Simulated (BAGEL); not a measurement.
**InPH4O (SMILES O[PH][InH2]), step by step**

Aim: the energy (HF/ANO-RCC-VDZP), then a single-point energy (NEVPT2(2,2)/ANO-RCC-VDZP) of InPH4O. 

The calculation is run with BAGEL 1.2.2.

1 further run of the same task is left out (set aside as unsound or not needed).

## 1. The molecule

The species is InPH4O (7 atoms), meant as a singlet with charge 0. As SMILES, `O[PH][InH2]`. The O1–H4 distance was set to 1.825 Å, away from the relaxed value. At this shape a bond of the SMILES string is far longer than usual.

Bond lengths: O1–P2 1.670 Å, P2–In3 2.503 Å, P2–H5 1.430 Å, In3–H6 1.723 Å, In3–H7 1.728 Å. Angles: O1–P2–In3 100.9°, O1–P2–H5 100.1°, In3–P2–H5 92.3°, P2–In3–H6 120.5°, P2–In3–H7 117.4°, H6–In3–H7 122.0°.

## 2. A single-point energy at HF/ANO-RCC-VDZP (DKH2, density fitting with AutoAux) (run 1)

The input, calc.json:

```json
{ "bagel": [

{
  "title": "molecule",
  "basis": "ano-rcc-vdzp.json",
  "df_basis": "ano-rcc-vdzp-autoaux.json",
  "angstrom": "true",
  "dkh": "true",
  "geometry": [
    { "atom": "O", "xyz": [   -1.133689,   -0.001508,    0.548184 ] },
    { "atom": "P", "xyz": [    0.088011,   -0.518408,   -0.466516 ] },
    { "atom": "In", "xyz": [    2.107711,    0.217492,    0.814884 ] },
    { "atom": "H", "xyz": [   -2.634300,    0.311800,   -0.441900 ] },
    { "atom": "H", "xyz": [    0.227111,   -1.870508,   -0.023216 ] },
    { "atom": "H", "xyz": [    1.989011,    1.474792,    1.986984 ] },
    { "atom": "H", "xyz": [    3.620911,   -0.504108,    0.395484 ] }
  ]
},
{
  "title": "hf"
},
{
  "title": "print",
  "file": "orbitals.molden",
  "orbitals": "true"
}

]}
```

The basis set ANO-RCC-VDZP is read from a file made from the Basis Set Exchange's data (not shown).

Run with:

```
BAGEL_NUM_THREADS=1 BAGEL calc.json > calc.out
```

The program printed:

```text
* using 1 threads per process

  ===============================================================
  ===============================================================

  *** Geometry ***

  { "atom" : "O", "xyz" : [     -2.142362,     -0.002850,      1.035918 ] },
  { "atom" : "P", "xyz" : [      0.166317,     -0.979649,     -0.881587 ] },
  { "atom" : "In", "xyz" : [      3.982997,      0.411000,      1.539908 ] },
  { "atom" : "H", "xyz" : [     -4.978106,      0.589217,     -0.835070 ] },
  { "atom" : "H", "xyz" : [      0.429178,     -3.534748,     -0.043872 ] },
  { "atom" : "H", "xyz" : [      3.758686,      2.786953,      3.754856 ] },
  { "atom" : "H", "xyz" : [      6.842530,     -0.952626,      0.747356 ] },

  Number of auxiliary basis functions:     1071

  Since a DF basis is specified, we compute 2- and 3-index integrals:
    o Being stored without compression. Storage requirement is 0.077 GB

  Number of basis functions:       95
  Number of electrons      :       76

    * METHOD: MOLECULE                             2.34

  *** RHF ***

  === Nuclear Repulsion ===
   320.8192583032

      * DIIS with orbital gradients will be used.

  === RHF iteration (ano-rcc-vdzp.json) ===
      0      -6295.31851885          0.02129955           0.46
      1      -6295.14209216          0.02884402           0.44
      2      -6295.69562519          0.00203211           0.44
      3      -6295.70252242          0.00113911           0.44
      4      -6295.70414542          0.00040038           0.44
      5      -6295.70458645          0.00016687           0.44
      6      -6295.70466246          0.00007367           0.44
      7      -6295.70467866          0.00002635           0.46
      8      -6295.70468117          0.00001783           0.45
      9      -6295.70468246          0.00000806           0.45
     10      -6295.70468269          0.00000327           0.45
     11      -6295.70468272          0.00000146           0.45
     12      -6295.70468273          0.00000064           0.45
     13      -6295.70468273          0.00000033           0.45
     14      -6295.70468273          0.00000013           0.45
     15      -6295.70468273          0.00000009           0.45
     16      -6295.70468273          0.00000003           0.46
     17      -6295.70468273          0.00000002           0.45
     18      -6295.70468273          0.00000001           0.45
     19      -6295.70468273          0.00000001           0.45
    * SCF iteration converged.

    * Permanent dipole moment:
           (   -0.078242,     0.071843,     0.350823) a.u.

    * METHOD: HF                                  10.87

    * METHOD: PRINT                                0.02

  ===============================================================
```

Run time: 14 s. Hardware: 1 thread of Arm Neoverse V1, shared host; peak memory 0.32 GiB.

## 3. The energy at NEVPT2(2,2)/ANO-RCC-VDZP (DKH2, density fitting with AutoAux) (run 2)

The input, nevpt2.json:

```json
{ "bagel" : [

{
  "title" : "molecule",
  "basis" : "ano-rcc-vdzp.json",
  "df_basis" : "ano-rcc-vdzp-autoaux.json",
  "angstrom" : true,
  "dkh" : true,
  "geometry" : [
    { "atom" : "O", "xyz" : [   -1.133689,   -0.001508,    0.548184 ] },
    { "atom" : "P", "xyz" : [    0.088011,   -0.518408,   -0.466516 ] },
    { "atom" : "In", "xyz" : [    2.107711,    0.217492,    0.814884 ] },
    { "atom" : "H", "xyz" : [   -2.634300,    0.311800,   -0.441900 ] },
    { "atom" : "H", "xyz" : [    0.227111,   -1.870508,   -0.023216 ] },
    { "atom" : "H", "xyz" : [    1.989011,    1.474792,    1.986984 ] },
    { "atom" : "H", "xyz" : [    3.620911,   -0.504108,    0.395484 ] }
  ]
},
{
  "title" : "hf"
},
{
  "title" : "casscf",
  "nstate" : 1,
  "nact" : 2,
  "nclosed" : 37,
  "active" : [35, 39],
  "maxiter" : 200,
  "natocc" : true
},
{
  "title" : "nevpt2",
  "nstate" : 1,
  "nact" : 2,
  "nclosed" : 37,
  "active" : [35, 39],
  "maxiter" : 200,
  "natocc" : true,
  "ncore" : 24
},
{
  "title" : "print",
  "file" : "orbitals.molden",
  "orbitals" : true
}

]}
```

The basis set ANO-RCC-VDZP is read from a file made from the Basis Set Exchange's data (not shown).

Run with:

```
BAGEL_NUM_THREADS=1 BAGEL nevpt2.json > nevpt2.out
```

The program printed:

```text
* using 1 threads per process

  ===============================================================
  ===============================================================

  *** Geometry ***

  { "atom" : "O", "xyz" : [     -2.142362,     -0.002850,      1.035918 ] },
  { "atom" : "P", "xyz" : [      0.166317,     -0.979649,     -0.881587 ] },
  { "atom" : "In", "xyz" : [      3.982997,      0.411000,      1.539908 ] },
  { "atom" : "H", "xyz" : [     -4.978106,      0.589217,     -0.835070 ] },
  { "atom" : "H", "xyz" : [      0.429178,     -3.534748,     -0.043872 ] },
  { "atom" : "H", "xyz" : [      3.758686,      2.786953,      3.754856 ] },
  { "atom" : "H", "xyz" : [      6.842530,     -0.952626,      0.747356 ] },

  Number of auxiliary basis functions:     1071

  Since a DF basis is specified, we compute 2- and 3-index integrals:
    o Being stored without compression. Storage requirement is 0.077 GB

  Number of basis functions:       95
  Number of electrons      :       76

    * METHOD: MOLECULE                             2.43

  *** RHF ***

  === Nuclear Repulsion ===
   320.8192583032

      * DIIS with orbital gradients will be used.

  === RHF iteration (ano-rcc-vdzp.json) ===
      0      -6295.31851885          0.02129955           0.47
      1      -6295.14209216          0.02884402           0.46
      2      -6295.69562519          0.00203211           0.46
      3      -6295.70252242          0.00113911           0.46
      4      -6295.70414542          0.00040038           0.46
      5      -6295.70458645          0.00016687           0.46
      6      -6295.70466246          0.00007367           0.45
      7      -6295.70467866          0.00002635           0.45
      8      -6295.70468117          0.00001783           0.45
      9      -6295.70468246          0.00000806           0.45
     10      -6295.70468269          0.00000327           0.44
     11      -6295.70468272          0.00000146           0.45
     12      -6295.70468273          0.00000064           0.45
     13      -6295.70468273          0.00000033           0.45
     14      -6295.70468273          0.00000013           0.45
     15      -6295.70468273          0.00000009           0.45
     16      -6295.70468273          0.00000003           0.45
     17      -6295.70468273          0.00000002           0.45
     18      -6295.70468273          0.00000001           0.45
     19      -6295.70468273          0.00000001           0.45
    * SCF iteration converged.

    * Permanent dipole moment:
           (   -0.078242,     0.071843,     0.350823) a.u.

    * METHOD: HF                                  10.97

  ---------------------------
      CASSCF calculation
  ---------------------------

    ==== Active orbitals : =====
         Orbital 35
         Orbital 39
    ============================

    * nstate   :      1
    * nclosed  :     37
    * nact     :      2
    * nvirt    :     56
  === CASSCF iteration (ano-rcc-vdzp.json) ===

    * Using the second-order algorithm

      0  0     -6295.72201827     2.49e-03      0.14

      1  0     -6295.76929482     3.09e-03      2.06

      2  0     -6295.78715856     1.22e-03      2.23

      3  0     -6295.78829086     3.91e-04      2.24

      4  0     -6295.78838169     1.30e-04      2.22

      5  0     -6295.78839043     4.37e-05      2.22

      6  0     -6295.78839136     1.48e-05      2.24

      7  0     -6295.78839145     5.01e-06      2.27

      8  0     -6295.78839147     1.69e-06      2.31

      9  0     -6295.78839147     5.71e-07      2.33

     10  0     -6295.78839146     1.92e-07      2.27

     11  0     -6295.78839147     6.48e-08      2.23

     12  0     -6295.78839147     2.18e-08      2.08

     13  0     -6295.78839147     7.35e-09      1.87

    * Second-order optimization converged. *

     guess   0:   closed 1.                   open ..

  === FCI iteration ===

      0  0     -6295.69358130     1.06e-01      0.00
      1  0     -6295.78309820     2.43e-02      0.00
      2  0 *   -6295.78839147     4.85e-16      0.00

     * ci vector, state   0, <S^2> = 0.0000
       2.     0.9113381427
       .2    -0.4116585838

    * METHOD: CASSCF                              30.70

    * freezing 24 orbitals

  === DF-NEVPT2 calculation ===

    * 3-index integral transformation done
    * assembly done

      NEVPT2 correlation energy:   -0.7591573551      0.24

          (+0)     -0.6121957317
          (+0)'    -0.0865741604
          (+1)     -0.0166716511
          (+1)'    -0.0001093618
          (+2)     -0.0004182202
          (-1)     -0.0412302799
          (-1)'    -0.0001577091
          (-2)     -0.0018002410

      NEVPT2 total energy:       -6296.5475488236

    * METHOD: NEVPT2                               0.88

    * METHOD: PRINT                                0.02

  ===============================================================
```

Run time: 45 s. Hardware: 1 thread of Arm Neoverse V1, shared host; peak memory 0.33 GiB.

## 4. Results

| quantity | value |
| --- | --- |
| run 1, HF/ANO-RCC-VDZP: total energy | -6295.70468 Eh |
| run 1, HF/ANO-RCC-VDZP: dipole moment | 0.93 D |
| run 1, HF/ANO-RCC-VDZP: HOMO energy | -8.44 eV |
| run 1, HF/ANO-RCC-VDZP: LUMO energy | -0.70 eV |
| run 1, HF/ANO-RCC-VDZP: HOMO–LUMO gap | 7.74 eV |
| run 2, NEVPT2(2,2)/ANO-RCC-VDZP: total energy | -6296.54755 Eh |
